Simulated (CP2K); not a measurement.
# C2H2AlF (SMILES F[C]1=[CH][AlH]1), step by step, part 2 of 2

CP2K 2026.2.

### Step 3. Molecular dynamics at PM3 (NVT dynamics, thermostat CSVR) (run 2)

The input, molecule.xyz:

```xyz
6

F      9.658044     8.057109     9.704191
C      9.711317     9.248027     9.164843
C     10.726696    10.042420     8.771953
Al     9.109740    10.773206     8.496802
H     11.796833     9.998003     8.755823
H      8.129721    11.861760     8.038642
```

The input, job.inp:

```
&GLOBAL
   PROJECT job
   RUN_TYPE MD
   PRINT_LEVEL LOW
   SEED 6685
&END

&FORCE_EVAL
   METHOD Quickstep
   &DFT
      CHARGE 0
      MULTIPLICITY 1
      &QS
         METHOD PM3
         EPS_DEFAULT 1.0E-10
         &SE
            &COULOMB
               CUTOFF [angstrom] 50
               RC_RANGE [angstrom] 0
            &END
            &EXCHANGE
               CUTOFF [angstrom] 50
               RC_RANGE [angstrom] 0
            &END
         &END
      &END
      &POISSON
         PERIODIC NONE
         POISSON_SOLVER ANALYTIC
      &END
      &SCF
         SCF_GUESS ATOMIC
         EPS_SCF 1.0E-07
         MAX_SCF 100
         ADDED_MOS 2
         &DIAGONALIZATION
            ALGORITHM STANDARD
         &END
         &MIXING
            METHOD DIRECT_P_MIXING
            ALPHA 0.4
         &END
      &END
      &PRINT
         &MOMENTS
            PERIODIC F
            REFERENCE COM
            MAX_MOMENT 1
         &END
         &MULLIKEN OFF
         &END
         &HIRSHFELD OFF
         &END
      &END
   &END
   &SUBSYS
      &CELL
         ABC [angstrom] 19.7 19.8 17.7
         PERIODIC NONE
      &END
      &TOPOLOGY
         COORD_FILE_NAME molecule.xyz
         COORD_FILE_FORMAT XYZ
         &CENTER_COORDINATES
         &END
      &END
   &END
&END

&MOTION
   &MD
      ENSEMBLE NVT
      STEPS 80
      TIMESTEP 0.5
      TEMPERATURE 100
      &THERMOSTAT
         TYPE CSVR
         REGION GLOBAL
         &CSVR
            TIMECON [fs] 50
         &END
      &END
   &END
   &PRINT
      &TRAJECTORY
         &EACH
            MD 1
         &END
      &END
      &FORCES ON
         &EACH
            MD 1
         &END
      &END
      &RESTART OFF
      &END
      &RESTART_HISTORY OFF
      &END
   &END
&END
```

Command:

```console
$ OMP_NUM_THREADS=1 cp2k.psmp -i job.inp -o job.out
```

Standard output:

```text
CP2K| version string:                                       CP2K version 2026.2
 CP2K| Input file name                                                   job.inp

 GLOBAL| Basis set file name                                           BASIS_SET
 GLOBAL| Potential file name                                           POTENTIAL
 GLOBAL| Coordinate file name                                       molecule.xyz
 GLOBAL| Method name                                                        CP2K
 GLOBAL| Project name                                                        job
 GLOBAL| Run type                                                             MD
 GLOBAL| FFT library                                                       FFTW3
 GLOBAL| Diagonalization library                                       ScaLAPACK
 GLOBAL| Global print level                                                  LOW
 GLOBAL| Total number of message passing processes                             1
 GLOBAL| Number of threads for this process                                    1
 GLOBAL| CPU model name                                                  UNKNOWN

 GENERATE|  Preliminary Number of Bonds generated:                             0
 GENERATE|  Achieved consistency in connectivity generation.

                                   2008 - 2015

 SEMIEMPIRICAL|                             Coulomb Integral cutoff/taper values
 SEMIEMPIRICAL| Cutoff [a.u.]                                             94.486
 SEMIEMPIRICAL| Taper  [a.u.]                                             94.486
 SEMIEMPIRICAL| Range  [a.u.]                                              0.000

 SEMIEMPIRICAL|                            Exchange Integral cutoff/taper values
 SEMIEMPIRICAL| Cutoff [a.u.]                                             94.486
 SEMIEMPIRICAL| Taper  [a.u.]                                             94.486
 SEMIEMPIRICAL| Range  [a.u.]                                              0.000

 TOTAL NUMBERS AND MAXIMUM NUMBERS

  Total number of            - Atomic kinds:                                   4
                             - Atoms:                                          6
                             - Shell sets:                                    10
                             - Shells:                                        10
                             - Primitive Cartesian functions:                 60
                             - Cartesian basis functions:                     18
                             - Spherical basis functions:                     18

  Maximum angular momentum of the orbital basis functions:                     1

 SCF PARAMETERS         Density guess:                                    ATOMIC
                        --------------------------------------------------------
                        max_scf:                                             100
                        max_scf_history:                                       0
                        max_diis:                                              4
                        --------------------------------------------------------
                        eps_scf:                                        1.00E-07
                        eps_scf_history:                                0.00E+00
                        eps_diis:                                       1.00E-01
                        eps_eigval:                                     1.00E-05
                        --------------------------------------------------------
                        level_shift [a.u.]:                             0.000000
                        added MOs                                         2    0
                        --------------------------------------------------------
                        Mixing method:                           DIRECT_P_MIXING
                        --------------------------------------------------------
                        No outer SCF

 MD_PAR| Molecular dynamics protocol (MD input parameters)
 MD_PAR| Ensemble type                                                       NVT
 MD_PAR| Number of time steps                                                 80
 MD_PAR| Time step [fs]                                                 0.500000
 MD_PAR| Temperature [K]                                              100.000000
 MD_PAR| Temperature tolerance [K]                                      0.000000
 MD_PAR| Print MD information every                                    1 step(s)
 MD_PAR| File type   Print frequency [steps]                          File names
 MD_PAR| Coordinates          1                                    job-pos-1.xyz
 MD_PAR| Velocities           1                                    job-vel-1.xyz
 MD_PAR| Energies             1                                       job-1.ener
 MD_PAR| Dump                20                                    job-1.restart

 ROT| Rotational analysis information
 ROT| Principal axes and moments of inertia [a.u.]
 ROT|                           1                   2                   3
 ROT| Eigenvalues      1.69022180800E+05   7.28987364089E+05   8.98009544860E+05
 ROT|      x              0.182981078867      0.982633347960     -0.030816038918
 ROT|      y             -0.898375145268      0.154395479604     -0.411198412256
 ROT|      z              0.399299415403     -0.102925892542     -0.911024828149
 ROT| Number of rotovibrational vectors                                        6

[... 72 lines left out ...]
 SE_DIPOLE| Dipole type                                             non-periodic
[... 61 lines left out ...]
  Heat of formation [kcal/mol]:                                58.30190689911569
[... 64 lines left out ...]
  Total energy [eV]:                                         -754.06418606438763
[... 60 lines left out ...]
  *** SCF run converged in    17 steps ***
[... 47 lines left out ...]
  Step     Update method      Time    Convergence         Total energy    Change
[... 33 lines left out ...]
 SE_DIPOLE| Derivative [a.u.]      -0.00008355       0.00002215      -0.00003463
[... 65 lines left out ...]
 SE_DIPOLE| Moment [Debye]         -0.72704678      -0.24159874       0.12544892
[... 65 lines left out ...]
 SE_DIPOLE| Moment [a.u.]          -0.28519866      -0.09156331       0.04723519
[... 65 lines left out ...]
 SE_DIPOLE| Dipole type                                             non-periodic
[... 64 lines left out ...]
  Heat of formation [kcal/mol]:                                58.60950634731228
[... 62 lines left out ...]
  Total energy [eV]:                                         -754.05172975992798
[... 59 lines left out ...]
  *** SCF run converged in    16 steps ***
[... 47 lines left out ...]
  Step     Update method      Time    Convergence         Total energy    Change
[... 32 lines left out ...]
 SE_DIPOLE| Derivative [a.u.]       0.00000107       0.00003011      -0.00002245
[... 64 lines left out ...]
 SE_DIPOLE| Moment [Debye]         -0.70270443      -0.20731621       0.10475371
[... 63 lines left out ...]
 SE_DIPOLE| Moment [a.u.]          -0.27534397      -0.08169680       0.04139130
[... 63 lines left out ...]
 SE_DIPOLE| Dipole type                                             non-periodic
[... 62 lines left out ...]
  Heat of formation [kcal/mol]:                                58.96847051267244
[... 61 lines left out ...]
  Total energy [eV]:                                         -754.03519363557712
[... 63 lines left out ...]
  *** SCF run converged in    20 steps ***
[... 47 lines left out ...]
  Step     Update method      Time    Convergence         Total energy    Change
[... 27 lines left out ...]
 SE_DIPOLE| Derivative [a.u.]      -0.00007420       0.00002979       0.00000405
[... 54 lines left out ...]
 SE_DIPOLE| Derivative [a.u.]       0.00000289       0.00001387      -0.00004779
[... 63 lines left out ...]
 SE_DIPOLE| Moment [Debye]         -0.66313347      -0.36066995       0.35155846
[... 64 lines left out ...]
 SE_DIPOLE| Moment [a.u.]          -0.26207501      -0.14291318       0.13774906
[... 63 lines left out ...]
 SE_DIPOLE| Dipole type                                             non-periodic
[... 63 lines left out ...]
  Heat of formation [kcal/mol]:                                59.11901309509253
[... 64 lines left out ...]
  Total energy [eV]:                                         -754.02871596540297
[... 59 lines left out ...]
  *** SCF run converged in    16 steps ***
[... 47 lines left out ...]
  Step     Update method      Time    Convergence         Total energy    Change
[... 32 lines left out ...]
 SE_DIPOLE| Derivative [a.u.]       0.00002072      -0.00001479      -0.00010025
[... 64 lines left out ...]
 SE_DIPOLE| Moment [Debye]         -0.66863467      -0.35985973       0.31576999
[... 65 lines left out ...]
 SE_DIPOLE| Moment [a.u.]          -0.26120312      -0.14048290       0.12048974
[... 65 lines left out ...]
 SE_DIPOLE| Dipole type                                             non-periodic
[... 64 lines left out ...]
  Heat of formation [kcal/mol]:                                59.07450222508481
[... 63 lines left out ...]
  Total energy [eV]:                                         -754.03308668905015
[... 59 lines left out ...]
  *** SCF run converged in    16 steps ***
[... 47 lines left out ...]
  Step     Update method      Time    Convergence         Total energy    Change
[... 33 lines left out ...]
 SE_DIPOLE| Derivative [a.u.]       0.00009876      -0.00002996      -0.00014940
[... 66 lines left out ...]
 SE_DIPOLE| Moment [Debye]         -0.62403021      -0.33991402       0.23814626
[... 66 lines left out ...]
 SE_DIPOLE| Moment [a.u.]          -0.24420559      -0.13323571       0.08953283
[... 64 lines left out ...]
 SE_DIPOLE| Dipole type                                             non-periodic
[... 63 lines left out ...]
  Heat of formation [kcal/mol]:                                59.32461601168003
[... 62 lines left out ...]
  Total energy [eV]:                                         -754.02381788672756
[... 1 line left out ...]
  Atomic reference energy [eV]:                               756.59426336988565
  Heat of formation [kcal/mol]:                                59.27588571007339

 SE_DIPOLE| Dipole type                                             non-periodic
 SE_DIPOLE| Moment [a.u.]          -0.24522741      -0.13369974       0.07880197
 SE_DIPOLE| Moment [Debye]         -0.62330584      -0.33983080       0.20029461
 SE_DIPOLE| Derivative [a.u.]      -0.00004045      -0.00000343      -0.00014631

 ENERGY| Total FORCE_EVAL ( QS ) energy [hartree]            -27.709866644840027

 MD| ***************************************************************************
 MD| Step number                                                              79
 MD| Time [fs]                                                         39.500000
 MD| Conserved quantity [hartree]                            -0.277095355570E+02
 MD| ---------------------------------------------------------------------------
 MD|                                          Instantaneous             Averages
 MD| CPU time per MD step [s]                      0.033987             0.035016
 MD| Energy drift per atom [K]           0.444560885713E+00   0.231507272113E+00
 MD| Potential energy [hartree]         -0.277098666448E+02  -0.277104305525E+02
 MD| Kinetic energy [hartree]            0.108301772437E-02   0.111317348314E-02
 MD| Temperature [K]                              56.998257            58.585327
 MD| ***************************************************************************
 MD| Estimated peak process memory after this step [MiB]                     141

 --------------------------
 MD STEP:           80 / 80
 --------------------------

 Extrapolation method: ASPC

 Number of electrons:                                                         20
 Number of occupied orbitals:                                                 10
 Number of molecular orbitals:                                                12

 Number of orbital functions:                                                 18
 Number of independent orbital functions:                                     18

 SCF WAVEFUNCTION OPTIMIZATION

  Step     Update method      Time    Convergence         Total energy    Change
  ------------------------------------------------------------------------------
     1 P_Mix/Diag. 0.40E+00    0.0     0.00058618       -27.7099894720 -2.77E+01
     2 P_Mix/Diag. 0.40E+00    0.0     0.00040610       -27.7099897423 -2.70E-07
     3 DIIS/Diag.  0.28E-04    0.0     0.00039232       -27.7099899452 -2.03E-07
     4 DIIS/Diag.  0.24E-04    0.0     0.00007446       -27.7099904111 -4.66E-07
     5 DIIS/Diag.  0.36E-04    0.0     0.00005383       -27.7099903951  1.59E-08
     6 DIIS/Diag.  0.27E-04    0.0     0.00017813       -27.7099904071 -1.20E-08
     7 DIIS/Diag.  0.24E-05    0.0     0.00002108       -27.7099904250 -1.79E-08
     8 DIIS/Diag.  0.58E-06    0.0     0.00000568       -27.7099904252 -1.77E-10
     9 DIIS/Diag.  0.19E-06    0.0     0.00000079       -27.7099904252 -1.19E-11
    10 DIIS/Diag.  0.13E-06    0.0     0.00000107       -27.7099904252 -7.14E-13
    11 DIIS/Diag.  0.67E-07    0.0     0.00000027       -27.7099904252 -5.33E-13
    12 DIIS/Diag.  0.46E-07    0.0     0.00000062       -27.7099904252 -1.07E-14
    13 DIIS/Diag.  0.64E-07    0.0     0.00000025       -27.7099904252  4.97E-14
    14 DIIS/Diag.  0.42E-07    0.0     0.00000016       -27.7099904252 -7.82E-14
    15 DIIS/Diag.  0.29E-07    0.0     0.00000003       -27.7099904252 -3.20E-14

  *** SCF run converged in    15 steps ***

  Core-core repulsion energy [eV]:                            909.04500018178931
  Core Hamiltonian energy [eV]:                             -1237.96450237089948
  Two-electron integral energy [eV]:                         -850.21536786651052
  Electronic energy [eV]:                                   -1663.07218630415468

  Total energy [eV]:                                         -754.02718612236538

  Atomic reference energy [eV]:                               756.59426336988565
  Heat of formation [kcal/mol]:                                59.19821234488455

 SE_DIPOLE| Dipole type                                             non-periodic
 SE_DIPOLE| Moment [a.u.]          -0.24716814      -0.13456425       0.07566441
 SE_DIPOLE| Moment [Debye]         -0.62823869      -0.34202818       0.19231973
 SE_DIPOLE| Derivative [a.u.]      -0.00007391       0.00000187      -0.00014769

 ENERGY| Total FORCE_EVAL ( QS ) energy [hartree]            -27.709990425227510

 MD| ***************************************************************************
 MD| Step number                                                              80
 MD| Time [fs]                                                         40.000000
 MD| Conserved quantity [hartree]                            -0.277095378649E+02
 MD| ---------------------------------------------------------------------------
 MD|                                          Instantaneous             Averages
 MD| CPU time per MD step [s]                      0.034054             0.035004
 MD| Energy drift per atom [K]           0.323098206055E+00   0.232652158788E+00
 MD| Potential energy [hartree]         -0.277099904252E+02  -0.277104250509E+02
 MD| Kinetic energy [hartree]            0.112836575121E-02   0.111336338650E-02
 MD| Temperature [K]                              59.384883            58.595322
 MD| ***************************************************************************
 MD| Estimated peak process memory after this step [MiB]                     141

 MEMORY| Estimated peak process memory [MiB]                                 141

 -------------------------------------------------------------------------------
 -                                                                             -
 -                                T I M I N G                                  -
 -                                                                             -
 -------------------------------------------------------------------------------
 SUBROUTINE                       CALLS  ASD         SELF TIME        TOTAL TIME
                                MAXIMUM       AVERAGE  MAXIMUM  AVERAGE  MAXIMUM
 CP2K                                 1  1.0    0.003    0.003    2.819    2.819
 qs_mol_dyn_low                       1  2.0    0.008    0.008    2.807    2.807
 qs_forces                           81  4.0    0.007    0.007    2.515    2.515
 velocity_verlet                     80  3.0    0.014    0.014    2.490    2.490
 qs_energies                         81  5.0    0.004    0.004    2.385    2.385
 scf_env_do_scf                      81  6.0    0.004    0.004    2.176    2.176
 scf_env_do_scf_inner_loop         1227  7.0    0.097    0.097    2.172    2.172
 qs_scf_new_mos                    1227  8.0    0.016    0.016    1.497    1.497
 calculate_dm_sparse               1307  9.0    0.008    0.008    1.017    1.017
 cp_dbcsr_plus_fm_fm_t             1307 10.0    0.017    0.017    1.005    1.005
 dbcsr_multiply_generic            1307 11.0    0.048    0.048    0.749    0.749
 rebuild_ks_matrix                 1308  8.8    0.003    0.003    0.468    0.468
 build_se_fock_matrix              1308  9.8    0.017    0.017    0.465    0.465
 qs_ks_update_qs_env               1227  8.0    0.007    0.007    0.448    0.448
 make_m2s                          2614 12.0    0.027    0.027    0.384    0.384
 -------------------------------------------------------------------------------

 -------------------------------------------------------------------------------
```

It took 3.3 s on 1 thread of Arm Neoverse N1, shared host; peak memory 0.14 GiB.

Steps, from the record of the run:

```csv
step,potential energy change (eV),largest force (eV/Å),temperature (K)
0,0.0000,0.0078,100
4,0.0077,0.6420,70
8,0.0140,0.7468,52
12,0.0208,0.7192,44
16,0.0315,0.8223,40
20,0.0336,1.1371,34
24,0.0413,1.5179,23
28,0.0370,1.3658,33
32,0.0253,0.9704,51
36,0.0232,0.7057,74
40,0.0159,0.8710,82
44,0.0189,0.9065,84
48,0.0210,0.6899,83
52,0.0181,0.6314,88
56,0.0325,1.0907,60
60,0.0346,0.9602,43
64,0.0361,0.9434,55
68,0.0397,0.8837,48
72,0.0337,1.1640,82
76,0.0437,1.6138,50
80,0.0396,1.4659,59
```

### Step 4. Outcome

This closing draws on all 2 parts.

| quantity | value |
| --- | --- |
| run 1, PM3: total energy at the end | -27.71144 Eh |
| run 1, PM3: dipole moment | 0.80 D |
| run 1, PM3: heat of formation | 58.3 kcal/mol |
| run 2, PM3: potential energy of the last frame | -27.70999 Eh |

In words: The optimisation (run 1, PM3) took 11 steps. The run spans only 40 fs, so it is not equilibrated: the temperature averages 66 K over its second half, against 100 K at the start, as kinetic energy flows into the vibrations of a start near a minimum.
